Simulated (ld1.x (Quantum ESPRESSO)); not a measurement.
# Pseudopotential generation for chromium: PAW, PBE, part 2 of 2

Aim: build the potential from the settings below, then test how well it stands in for the atom: other configurations, scattering, ghost states and the plane-wave cutoff that it needs.

ld1.x (Quantum ESPRESSO) 7.5; PBE, scalar-relativistic. The steps go on from the part before.

**3. Configuration tests**

Contents of Cr.test.in:

```
 &input
   title='Cr', zed=24., rel=1, dft='PBE', iswitch=2,
   config='[Ar] 3d5.5 4s0.5 4p0'
 /
 &test
   file_pseudo='Cr.UPF', nconf=8,
   configts(1)='3s2 3p6 3d5.5 4s0.5 4p0',
   configts(2)='3s2 3p6 3d5 4s1 4p0',
   configts(3)='3s2 3p6 3d5 4s0 4p0',
   configts(4)='3s2 3p6 3d4 4s0 4p0',
   configts(5)='3s2 3p6 3d4 4s1 4p0',
   configts(6)='3s2 3p6 3d2 4s0 4p0',
   configts(7)='3s2 3p6 3d4 4s2 4p0',
   configts(8)='3s2 3p6 3d4 4s1 4p1'
 /
```

Run with:

```
$ ld1.x < Cr.test.in > Cr.test.out
```

Cr.test.out, the pseudopotential blocks, each with the warnings that came before it:

```text
     ---------------------- Testing the pseudopotential ----------------------

     Cr
     scalar relativistic calculation

     atomic number is 24.00   valence charge is 14.00
     dft =SLA  PW   PBX  PBC   lsd =0 sic =0 latt =0  beta=0.20 tr2=1.0E-14
     mesh =1183 r(mesh) =  99.18097 xmin = -7.00 dx = 0.01250

     n l     nl             e AE (Ry)        e PS (Ry)    De AE-PS (Ry)
     1 0     3S   1( 2.00)       -5.34104       -5.34121        0.00016
     2 1     3P   1( 6.00)       -3.24635       -3.24652        0.00016
     3 2     3D   1( 5.50)       -0.14274       -0.14288        0.00015
     2 0     4S   1( 0.50)       -0.27284       -0.27293        0.00009
     3 1     4P   1( 0.00)       -0.06427       -0.06439        0.00012

     eps = 1.6E-15  iter = 11

     Etot =   -2101.005039 Ry,   -1050.502520 Ha,  -28585.629816 eV
     Etotps =  -247.477385 Ry,    -123.738692 Ha,   -3367.101349 eV

     Ekin =     199.266913 Ry,      99.633456 Ha,    2711.164467 eV
     Encl =    -497.825504 Ry,    -248.912752 Ha,   -6773.261035 eV
     Ehrt =     148.412665 Ry,      74.206332 Ha,    2019.257174 eV
     Ecxc =     -97.331458 Ry,     -48.665729 Ha,   -1324.261955 eV
     (Ecc =      -0.136790 Ry,      -0.068395 Ha,      -1.861120 eV)

     ---------------------- End of pseudopotential test ----------------------

     ---------------------- Testing the pseudopotential ----------------------

     Cr
     scalar relativistic calculation

     atomic number is 24.00   valence charge is 14.00
     dft =SLA  PW   PBX  PBC   lsd =0 sic =0 latt =0  beta=0.20 tr2=1.0E-14
     mesh =1183 r(mesh) =  99.18097 xmin = -7.00 dx = 0.01250

     n l     nl             e AE (Ry)        e PS (Ry)    De AE-PS (Ry)
     1 0     3S   1( 2.00)       -5.43824       -5.44317        0.00493
     2 1     3P   1( 6.00)       -3.33999       -3.34419        0.00420
     3 2     3D   1( 5.00)       -0.21409       -0.21587        0.00177
     2 0     4S   1( 1.00)       -0.29450       -0.29316       -0.00134
     3 1     4P   1( 0.00)       -0.07265       -0.07247       -0.00018

     eps = 6.0E-15  iter = 12

     Etot =   -2101.058399 Ry,   -1050.529200 Ha,  -28586.355814 eV
     Etotps =  -247.530108 Ry,    -123.765054 Ha,   -3367.818683 eV
     dEtot_ae =      -0.053360 Ry
     dEtot_ps =      -0.052723 Ry,   Delta E=      -0.000637 Ry

     Ekin =     198.556118 Ry,      99.278059 Ha,    2701.493607 eV
     Encl =    -496.080481 Ry,    -248.040241 Ha,   -6749.518791 eV
     Ehrt =     147.185318 Ry,      73.592659 Ha,    2002.558268 eV
     Ecxc =     -97.191062 Ry,     -48.595531 Ha,   -1322.351767 eV
     (Ecc =      -0.136790 Ry,      -0.068395 Ha,      -1.861120 eV)

     ---------------------- End of pseudopotential test ----------------------

     ---------------------- Testing the pseudopotential ----------------------

     Cr
     scalar relativistic calculation

     atomic number is 24.00   valence charge is 14.00
     dft =SLA  PW   PBX  PBC   lsd =0 sic =0 latt =0  beta=0.20 tr2=1.0E-14
     mesh =1183 r(mesh) =  99.18097 xmin = -7.00 dx = 0.01250

     n l     nl             e AE (Ry)        e PS (Ry)    De AE-PS (Ry)
     1 0     3S   1( 2.00)       -5.95220       -5.95185       -0.00035
     2 1     3P   1( 6.00)       -3.85684       -3.85653       -0.00031
     3 2     3D   1( 5.00)       -0.72577       -0.72564       -0.00012
     2 0     4S   1( 0.00)       -0.73147       -0.73157        0.00010
     3 1     4P   1( 0.00)       -0.44104       -0.44238        0.00134

     eps = 8.5E-15  iter =  9

     Etot =   -2100.551196 Ry,   -1050.275598 Ha,  -28579.454958 eV
     Etotps =  -247.023500 Ry,    -123.511750 Ha,   -3360.925934 eV
     dEtot_ae =       0.453844 Ry
     dEtot_ps =       0.453885 Ry,   Delta E=      -0.000041 Ry

     Ekin =     198.874515 Ry,      99.437257 Ha,    2705.825616 eV
     Encl =    -489.178742 Ry,    -244.589371 Ha,   -6655.615845 eV
     Ehrt =     140.265303 Ry,      70.132651 Ha,    1908.406665 eV
     Ecxc =     -96.984575 Ry,     -48.492288 Ha,   -1319.542370 eV
     (Ecc =      -0.136790 Ry,      -0.068395 Ha,      -1.861120 eV)

     ---------------------- End of pseudopotential test ----------------------

     ---------------------- Testing the pseudopotential ----------------------

     Cr
     scalar relativistic calculation

     atomic number is 24.00   valence charge is 14.00
     dft =SLA  PW   PBX  PBC   lsd =0 sic =0 latt =0  beta=0.20 tr2=1.0E-14
     mesh =1183 r(mesh) =  99.18097 xmin = -7.00 dx = 0.01250

     n l     nl             e AE (Ry)        e PS (Ry)    De AE-PS (Ry)
     1 0     3S   1( 2.00)       -6.99316       -7.03244        0.03927  !
     2 1     3P   1( 6.00)       -4.88474       -4.91907        0.03433  !
     3 2     3D   1( 4.00)       -1.67988       -1.70704        0.02716  !
     2 0     4S   1( 0.00)       -1.37009       -1.37024        0.00015
     3 1     4P   1( 0.00)       -0.98872       -1.01853        0.02981  !

     eps = 4.6E-15  iter = 21

     Etot =   -2099.371357 Ry,   -1049.685678 Ha,  -28563.402430 eV
     Etotps =  -245.834634 Ry,    -122.917317 Ha,   -3344.750591 eV
     dEtot_ae =       1.633683 Ry
     dEtot_ps =       1.642750 Ry,   Delta E=      -0.009068 Ry

     Ekin =     194.644311 Ry,      97.322155 Ha,    2648.270764 eV
     Encl =    -471.514795 Ry,    -235.757397 Ha,   -6415.285600 eV
     Ehrt =     127.076245 Ry,      63.538122 Ha,    1728.960390 eV
     Ecxc =     -96.040395 Ry,     -48.020198 Ha,   -1306.696144 eV
     (Ecc =      -0.136790 Ry,      -0.068395 Ha,      -1.861120 eV)

     ---------------------- End of pseudopotential test ----------------------

     ---------------------- Testing the pseudopotential ----------------------

     Cr
     scalar relativistic calculation

     atomic number is 24.00   valence charge is 14.00
     dft =SLA  PW   PBX  PBC   lsd =0 sic =0 latt =0  beta=0.20 tr2=1.0E-14
     mesh =1183 r(mesh) =  99.18097 xmin = -7.00 dx = 0.01250

     n l     nl             e AE (Ry)        e PS (Ry)    De AE-PS (Ry)
     1 0     3S   1( 2.00)       -6.31195       -6.34845        0.03649  !
     2 1     3P   1( 6.00)       -4.20377       -4.23500        0.03123  !
     3 2     3D   1( 4.00)       -1.01463       -1.03812        0.02349  !
     2 0     4S   1( 1.00)       -0.83821       -0.83629       -0.00191
     3 1     4P   1( 0.00)       -0.51648       -0.52719        0.01071  !

     eps = 4.7E-15  iter = 19

     Etot =   -2100.471365 Ry,   -1050.235683 Ha,  -28578.368807 eV
     Etotps =  -246.933800 Ry,    -123.466900 Ha,   -3359.705505 eV
     dEtot_ae =       0.533674 Ry
     dEtot_ps =       0.543585 Ry,   Delta E=      -0.009910 Ry

     Ekin =     195.621164 Ry,      97.810582 Ha,    2661.561531 eV
     Encl =    -481.740522 Ry,    -240.870261 Ha,   -6554.413701 eV
     Ehrt =     135.588669 Ry,      67.794335 Ha,    1844.777826 eV
     Ecxc =     -96.403112 Ry,     -48.201556 Ha,   -1311.631161 eV
     (Ecc =      -0.136790 Ry,      -0.068395 Ha,      -1.861120 eV)

     ---------------------- End of pseudopotential test ----------------------

     BEWARE! Errors in PS-KS equations
     Warning: n=1, l=0 expected 0 nodes, found 1
     Warning: n=2, l=0 expected 1 nodes, found 2
     Warning: n=2, l=1 expected 0 nodes, found 2
     ---------------------- Testing the pseudopotential ----------------------

     Cr
     scalar relativistic calculation

     atomic number is 24.00   valence charge is 14.00
     dft =SLA  PW   PBX  PBC   lsd =0 sic =0 latt =0  beta=0.20 tr2=1.0E-14
     mesh =1183 r(mesh) =  99.18097 xmin = -7.00 dx = 0.01250

     n l     nl             e AE (Ry)        e PS (Ry)    De AE-PS (Ry)
     1 0     3S   1( 2.00)       -9.75943       -9.75943        0.00000
     2 1     3P   1( 6.00)       -7.60492       -7.60492        0.00000
     3 2     3D   1( 2.00)       -4.26285       -4.43727        0.17442  !
     2 0     4S   1( 0.00)       -2.99021       -2.99021        0.00000
     3 1     4P   1( 0.00)       -2.44832       -2.44832        0.00000

     eps = 1.0E-15  iter =  4

     Etot =   -2093.556959 Ry,   -1046.778479 Ha,  -28484.293517 eV
     Etotps =  -147.413006 Ry,     -73.706503 Ha,   -2005.656115 eV
     dEtot_ae =       7.448081 Ry
     dEtot_ps =     100.064379 Ry,   Delta E=     -92.616298 Ry

     Ekin =     -74.022895 Ry,     -37.011448 Ha,   -1007.132798 eV
     Encl =       0.000000 Ry,       0.000000 Ha,       0.000000 eV
     Ehrt =       0.000000 Ry,       0.000000 Ha,       0.000000 eV
     Ecxc =     -73.390110 Ry,     -36.695055 Ha,    -998.523318 eV
     (Ecc =      -0.136790 Ry,      -0.068395 Ha,      -1.861120 eV)

     ---------------------- End of pseudopotential test ----------------------

     ---------------------- Testing the pseudopotential ----------------------

     Cr
     scalar relativistic calculation

     atomic number is 24.00   valence charge is 14.00
     dft =SLA  PW   PBX  PBC   lsd =0 sic =0 latt =0  beta=0.20 tr2=1.0E-14
     mesh =1183 r(mesh) =  99.18097 xmin = -7.00 dx = 0.01250

     n l     nl             e AE (Ry)        e PS (Ry)    De AE-PS (Ry)
     1 0     3S   1( 2.00)       -5.73024       -5.76717        0.03693  !
     2 1     3P   1( 6.00)       -3.62119       -3.65213        0.03094  !
     3 2     3D   1( 4.00)       -0.44061       -0.46316        0.02255  !
     2 0     4S   1( 2.00)       -0.36103       -0.35851       -0.00251
     3 1     4P   1( 0.00)       -0.10368       -0.10676        0.00308

     eps = 1.2E-15  iter = 17

     Etot =   -2101.065740 Ry,   -1050.532870 Ha,  -28586.455691 eV
     Etotps =  -247.525905 Ry,    -123.762953 Ha,   -3367.761507 eV
     dEtot_ae =      -0.060701 Ry
     dEtot_ps =      -0.048521 Ry,   Delta E=      -0.012180 Ry

     Ekin =     195.918837 Ry,      97.959419 Ha,    2665.611577 eV
     Encl =    -490.072222 Ry,    -245.036111 Ha,   -6667.772259 eV
     Ehrt =     143.364892 Ry,      71.682446 Ha,    1950.578729 eV
     Ecxc =     -96.737413 Ry,     -48.368706 Ha,   -1316.179554 eV
     (Ecc =      -0.136790 Ry,      -0.068395 Ha,      -1.861120 eV)

     ---------------------- End of pseudopotential test ----------------------

     ---------------------- Testing the pseudopotential ----------------------

     Cr
     scalar relativistic calculation

     atomic number is 24.00   valence charge is 14.00
     dft =SLA  PW   PBX  PBC   lsd =0 sic =0 latt =0  beta=0.20 tr2=1.0E-14
     mesh =1183 r(mesh) =  99.18097 xmin = -7.00 dx = 0.01250

     n l     nl             e AE (Ry)        e PS (Ry)    De AE-PS (Ry)
     1 0     3S   1( 2.00)       -5.84193       -5.85684        0.01491  !
     2 1     3P   1( 6.00)       -3.73309       -3.74385        0.01076  !
     3 2     3D   1( 4.00)       -0.54691       -0.55232        0.00541  !
     2 0     4S   1( 1.00)       -0.42770       -0.41920       -0.00850  !
     3 1     4P   1( 1.00)       -0.15520       -0.15652        0.00132

     eps = 5.9E-16  iter = 26

     Etot =   -2100.800717 Ry,   -1050.400359 Ha,  -28582.849872 eV
     Etotps =  -247.268403 Ry,    -123.634202 Ha,   -3364.258016 eV
     dEtot_ae =       0.204322 Ry
     dEtot_ps =       0.208981 Ry,   Delta E=      -0.004659 Ry

     Ekin =     195.888398 Ry,      97.944199 Ha,    2665.197428 eV
     Encl =    -488.620033 Ry,    -244.310016 Ha,   -6648.014221 eV
     Ehrt =     142.142905 Ry,      71.071453 Ha,    1933.952749 eV
     Ecxc =     -96.679674 Ry,     -48.339837 Ha,   -1315.393972 eV
     (Ecc =      -0.136790 Ry,      -0.068395 Ha,      -1.861120 eV)

     ---------------------- End of pseudopotential test ----------------------
```

1 test gave no usable energy difference (3s2 3p6 3d2 4s0 4p0).

The tests as a table, with energies relative to 3s2 3p6 3d5.5 4s0.5 4p0.

```tsv
valence configuration	charge	ΔE all-electron (eV)	error AE − PS (meV)
3s2 3p6 3d5 4s1 4p0	0	-0.726	-8.7
3s2 3p6 3d5 4s0 4p0	+1	6.175	-0.6
3s2 3p6 3d4 4s0 4p0	+2	22.227	-123
3s2 3p6 3d4 4s1 4p0	+1	7.261	-135
3s2 3p6 3d4 4s2 4p0	0	-0.826	-166
3s2 3p6 3d4 4s1 4p1	0	2.780	-63
```

**4. Logarithmic derivatives**

Taken from the files of the generation run. The phase is arctan(r·u′/u) with u = r·R, unwrapped, with energies in Ry. A pole is an energy at which the radial function vanishes at the test radius. The pseudo phase is shifted by a multiple of π to meet the all-electron one at the reference energy. Levels narrower than the energy grid can be missing from the poles. Left out: s, p, where the overlap operator is not positive , so their phases aren't trusted. The last column is the largest difference on the grid between −1 and +1 Ry.

| channel | radius (bohr) | reference (Ry) | poles AE | poles PS | window around the reference with phases within 0.05 rad (Ry) | largest difference near zero (rad) |
| --- | --- | --- | --- | --- | --- | --- |
| d | 2.21 | -0.14 | 0.32 | 0.32 | the whole range | 0.001 |

Phases (rad) along the scan:

```
E (Ry)    d AE    d PS
 -7.00   1.402   1.402
 -6.48   1.396   1.396
 -5.96   1.389   1.389
 -5.44   1.380   1.380
 -4.92   1.371   1.371
 -4.40   1.360   1.360
 -3.88   1.346   1.346
 -3.36   1.330   1.330
 -2.84   1.309   1.309
 -2.32   1.280   1.280
 -1.80   1.238   1.238
 -1.28   1.164   1.164
 -0.76   0.975   0.975
 -0.24  -0.337  -0.338
  0.28  -1.545  -1.545
  0.80  -1.751  -1.751
  1.32  -1.879  -1.879
  1.84  -2.028  -2.028
  2.36  -2.290  -2.290
  2.88  -2.880  -2.881
  3.40  -3.748  -3.750
  3.92  -4.215  -4.216
  4.44  -4.420  -4.420
  4.96  -4.529  -4.530
```

**5. Cutoff and ghost test in a Bessel basis**

This step uses the generator's waves and projectors in a separate script. Basis: spherical Bessel functions vanishing at 20 bohr, q² up to the cutoff; potential fixed at the reference.

No cutoffs are read. The overlap operator is not positive in s, p (lowest eigenvalue -2.165), so the test is not defined there. The ghost test is not conclusive.

**6. Summary of results**

What follows sums up all 2 parts.

| quantity | value |
| --- | --- |
| cutoffs | not determined |
| bound ghosts | not determined |
| largest test error (AE − PS) | -166 meV, for 3s2 3p6 3d4 4s2 4p0 (1 test unsolved) |
| largest phase difference near zero energy, channels read | 0.001 rad |
| lowest eigenvalue of the overlap (Bessel basis) | -2.165 (p) |
| density cutoff estimated by the generator | 372 Ry |

What this shows: The overlap operator is not positive definite in s, p, so a plane-wave run would break down once the basis is large enough. The worst unpolarised test, 3s2 3p6 3d4 4s2 4p0, is off by 166 meV on 0.8 eV; by total energies transferability rates as poor. Of the tests 1 gave no usable energy difference, which is a warning in itself. No cutoffs are read. Ghosts could not be judged. Near zero energy the phases of the channels with partial waves that could be evaluated agree within 0.001 rad. All of this concerns the isolated atom, not yet a solid.

The calculation behind this took 1.9 s on one thread of Arm Neoverse V2. The machine was shared with other jobs, which can slow a run.
